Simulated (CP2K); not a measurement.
**GFN2-xTB run of InNH6 (In(NH3)H3)**

Aim: the energy difference between two shapes of InNH6 (In(NH3)H3) at GFN2-xTB, from 2 runs. 

Program for the calculation: CP2K 2026.2.

3 further runs of the same task are left out: 1 that didn't finish, 2 set aside as unsound or not needed.

### Step 1. The molecule

InNH6: 8 atoms, total charge 0, spin state singlet. As SMILES, `[H][In]([H])([H])<-[NH3]`. The shape comes from GFN2-xTB, which is rough for such elements, and wasn't checked as a minimum.

Bond lengths: In1–N2 2.365 Å, N2–H3 1.017 Å, N2–H4 1.017 Å, N2–H5 1.018 Å, In1–H6 1.688 Å, In1–H7 1.688 Å, In1–H8 1.689 Å. Some angles: In1–N2–H3 110.9°, In1–N2–H4 110.9°, In1–N2–H5 110.6°, N2–In1–H6 96.9°, N2–In1–H7 97.2°, N2–In1–H8 96.9°, H3–N2–H4 108.2°, H3–N2–H5 108.1°, H4–N2–H5 108.1°, H6–In1–H7 118.5°.

### Step 2. Energy and gradient at GFN2-xTB

File molecule.inp:

```
&GLOBAL
    PROJECT molecule
    RUN_TYPE ENERGY_FORCE
    PRINT_LEVEL MEDIUM
&END GLOBAL
&FORCE_EVAL
    METHOD QS
    &DFT
        &QS
            METHOD XTB
            EPS_DEFAULT 1.0E-10
            &XTB
                GFN_TYPE TBLITE
                &TBLITE
                    METHOD GFN2
                &END TBLITE
                CHECK_ATOMIC_CHARGES F
            &END XTB
        &END QS
        &POISSON
            PERIODIC NONE
            POISSON_SOLVER ANALYTIC
        &END POISSON
        &SCF
            SCF_GUESS ATOMIC
            EPS_SCF 1.0E-07
            MAX_SCF 150
            ADDED_MOS 8
            &DIAGONALIZATION
                ALGORITHM STANDARD
            &END DIAGONALIZATION
            &MIXING
                METHOD DIRECT_P_MIXING
                ALPHA 0.4
            &END MIXING
            &SMEAR ON
                METHOD FERMI_DIRAC
                ELECTRONIC_TEMPERATURE [K] 300
            &END SMEAR
        &END SCF
        &PRINT
            &MOMENTS
                PERIODIC F
                REFERENCE COM
                MAX_MOMENT 1
            &END MOMENTS
            &MO ON
                ENERGIES T
                OCCUPATION_NUMBERS T
                NDIGITS 6
                &EACH
                    QS_SCF 0
                &END EACH
                ADD_LAST NUMERIC
            &END MO
            &HIRSHFELD OFF
            &END HIRSHFELD
        &END PRINT
    &END DFT
    &SUBSYS
        &CELL
            ABC 12.6 12.9 12.9
            PERIODIC NONE
        &END CELL
        &COORD
            In    -0.002430     0.004770    -1.240570
            N      0.001030    -0.002420     1.124050
            H     -0.948260     0.032420     1.488370
            H      0.509990     0.799560     1.488490
            H      0.445320    -0.846710     1.478600
            H      1.673370    -0.017650    -1.445880
            H     -0.820140     1.466400    -1.447400
            H     -0.858890    -1.436370    -1.445640
        &END COORD
        &TOPOLOGY
            &CENTER_COORDINATES
            &END CENTER_COORDINATES
        &END TOPOLOGY
    &END SUBSYS
    &PRINT
        &FORCES ON
        &END FORCES
    &END PRINT
&END FORCE_EVAL
```

Started as:

```
$ OMP_NUM_THREADS=1 cp2k.psmp -i molecule.inp > molecule.out 2>&1
```

Output:

```text
CP2K| version string:                                       CP2K version 2026.2
[...]
 GLOBAL| Method name                                                        CP2K
[...]
 GLOBAL| Run type                                                   ENERGY_FORCE
[...]
                             - Atoms:                                          8
[...]
                             - Spherical basis functions:                     19
[...]
 Number of electrons:                                                         14
[...]
  *** SCF run converged in    14 steps ***
[...]
  Fermi energy:                                                -0.19157641955238
[...]
 TB_DIPOLE| Moment [Debye]          0.00482240      -0.01083883       4.81769756
 TB_DIPOLE| Derivative [a.u.]       0.00000000       0.00000000       0.00000000
[...]
 ENERGY| Total FORCE_EVAL ( QS ) energy [hartree]             -7.153382097427192
 FORCES| Atomic forces [hartree/bohr]
 FORCES|   Atom     x               y               z               |f|
 FORCES|      1  9.00158139E-05 -2.79649937E-04 -7.57411685E-05   3.03386978E-04
 FORCES|      2  1.21807134E-04 -2.36929223E-04 -8.00478913E-06   2.66526756E-04
 FORCES|      3 -2.17415424E-05 -7.60482600E-06  3.72604200E-05   4.38048736E-05
 FORCES|      4 -6.29481034E-06  6.51870072E-05  4.22920207E-05   7.79588710E-05
 FORCES|      5 -1.10692615E-04  2.17768816E-04 -7.68682587E-05   2.56095376E-04
 FORCES|      6  1.20638757E-04 -4.50954077E-06  1.63576623E-05   1.21826183E-04
 FORCES|      7 -1.49987160E-04  2.48386781E-04  4.56825062E-05   2.93732927E-04
 FORCES|      8 -4.37455778E-05 -2.64907758E-06  1.90216071E-05   4.77756709E-05
 FORCES| Sum     2.31748214E-18  5.60735811E-17  2.64409805E-17
 FORCES| Total atomic force                                       6.20382356E-17
[...]
```

Wall time 1.4 s (1 thread of Intel Xeon Platinum 8488C (Sapphire Rapids), shared host); peak memory 0.19 GiB.

### Step 3. The distorted shape at the same level

File gas.inp:

```
&GLOBAL
  PROJECT gas
  RUN_TYPE ENERGY_FORCE
  PRINT_LEVEL MEDIUM
&END GLOBAL

&FORCE_EVAL
  METHOD QS
  &DFT
    CHARGE 0
    MULTIPLICITY 1
    # Quickstep
    &QS
      METHOD XTB
      EPS_DEFAULT 1.0E-10
      &XTB
        GFN_TYPE TBLITE
        &TBLITE
          METHOD GFN2
        &END TBLITE
        CHECK_ATOMIC_CHARGES F
      &END XTB
    &END QS
    &POISSON
      PERIODIC NONE
      POISSON_SOLVER ANALYTIC
    &END POISSON
    # self-consistent field
    &SCF
      SCF_GUESS ATOMIC
      EPS_SCF 1.0E-07
      MAX_SCF 150
      ADDED_MOS 8
      &DIAGONALIZATION
        ALGORITHM STANDARD
      &END DIAGONALIZATION
      &MIXING
        METHOD DIRECT_P_MIXING
        ALPHA 0.4
      &END MIXING
      &SMEAR ON
        METHOD FERMI_DIRAC
        ELECTRONIC_TEMPERATURE [K] 300
      &END SMEAR
    &END SCF
    &PRINT
      &MOMENTS
        PERIODIC F
        REFERENCE COM
        MAX_MOMENT 1
      &END MOMENTS
      &MO ON
        ENERGIES T
        OCCUPATION_NUMBERS T
        NDIGITS 6
        &EACH
          QS_SCF 0
        &END EACH
        ADD_LAST NUMERIC
      &END MO
      &HIRSHFELD OFF
      &END HIRSHFELD
    &END PRINT
  &END DFT
  &SUBSYS
    # box in angstrom
    &CELL
      ABC [angstrom] 12.6 12.9 13
      PERIODIC NONE
    &END CELL
    &COORD
      In    -0.001387    -0.070503    -1.218744
      N      0.017724    -0.059335     1.145047
      H     -0.992931     0.098690     1.570628
      H      0.497401     0.750867     1.534598
      H      0.462008    -0.844310     1.426598
      H      1.628063    -0.096949    -1.479053
      H     -0.699842     1.460244    -1.410241
      H     -0.816399    -1.462697    -1.465178
    &END COORD
    &TOPOLOGY
      &CENTER_COORDINATES
      &END CENTER_COORDINATES
    &END TOPOLOGY
  &END SUBSYS
  &PRINT
    &FORCES ON
    &END FORCES
  &END PRINT
&END FORCE_EVAL
```

Started as:

```
$ OMP_NUM_THREADS=1 cp2k.psmp -i gas.inp > gas.out 2>&1
```

Output:

```text
CP2K| version string:                                       CP2K version 2026.2
[...]
 GLOBAL| Method name                                                        CP2K
[...]
 GLOBAL| Run type                                                   ENERGY_FORCE
[...]
                             - Atoms:                                          8
[...]
                             - Spherical basis functions:                     19
[...]
 Number of electrons:                                                         14
[...]
  *** SCF run converged in    15 steps ***
[...]
  Fermi energy:                                                -0.18068905230668
[...]
 TB_DIPOLE| Moment [Debye]         -0.18857146      -0.09800878       4.95946623
 TB_DIPOLE| Derivative [a.u.]       0.00000000       0.00000000       0.00000000
[...]
 ENERGY| Total FORCE_EVAL ( QS ) energy [hartree]             -7.140699684956412
 FORCES| Atomic forces [hartree/bohr]
 FORCES|   Atom     x               y               z               |f|
 FORCES|      1  5.17606233E-04  1.56037389E-02  1.81915725E-03   1.57179489E-02
 FORCES|      2 -7.47142301E-02  7.80847374E-02 -4.17593379E-03   1.08152119E-01
 FORCES|      3  4.31873507E-02 -1.90770977E-02 -1.88845785E-02   5.08498792E-02
 FORCES|      4  6.60164052E-03 -2.11036484E-04 -4.29806250E-03   7.88032583E-03
 FORCES|      5  2.52845243E-02 -6.02263130E-02  2.61694144E-02   7.03658596E-02
 FORCES|      6  8.86292869E-03 -1.35928058E-03 -1.12146136E-04   8.96725852E-03
 FORCES|      7 -1.83531241E-03 -2.85749927E-03  3.81705731E-04   3.41750977E-03
 FORCES|      8 -7.90450793E-03 -9.95724933E-03 -8.99556442E-04   1.27450877E-02
 FORCES| Sum    -1.56125113E-17 -4.85722573E-17  5.20417043E-18
 FORCES| Total atomic force                                       5.12844819E-17
[...]
```

Wall time 1.3 s (1 thread of Intel Xeon Platinum 8488C (Sapphire Rapids), shared host); peak memory 0.19 GiB.

### Step 4. Results

At GFN2-xTB:

```
                                                  quantity        value
                                 first shape: total energy  -7.15338 Eh
    first shape: dipole moment (from atomic charges alone)       4.82 D
                                  first shape: HOMO energy    -10.83 eV
                                  first shape: LUMO energy     -4.30 eV
                                first shape: HOMO–LUMO gap      6.53 eV
                     first shape: largest force on an atom   0.016 eV/Å
                             distorted shape: total energy  -7.14070 Eh
distorted shape: dipole moment (from atomic charges alone)       4.96 D
                              distorted shape: HOMO energy    -10.78 eV
                              distorted shape: LUMO energy     -4.00 eV
                            distorted shape: HOMO–LUMO gap      6.78 eV
                 distorted shape: largest force on an atom   5.561 eV/Å
                    energy change with the atoms displaced     0.345 eV
```

In words: With the atoms displaced the energy rises by 0.35 eV (33.3 kJ/mol). The dipole (first shape) comes from point charges on the atoms alone, without atomic dipoles, so it is partial. The dipole (distorted shape) comes from point charges on the atoms alone, without atomic dipoles, so it is partial.
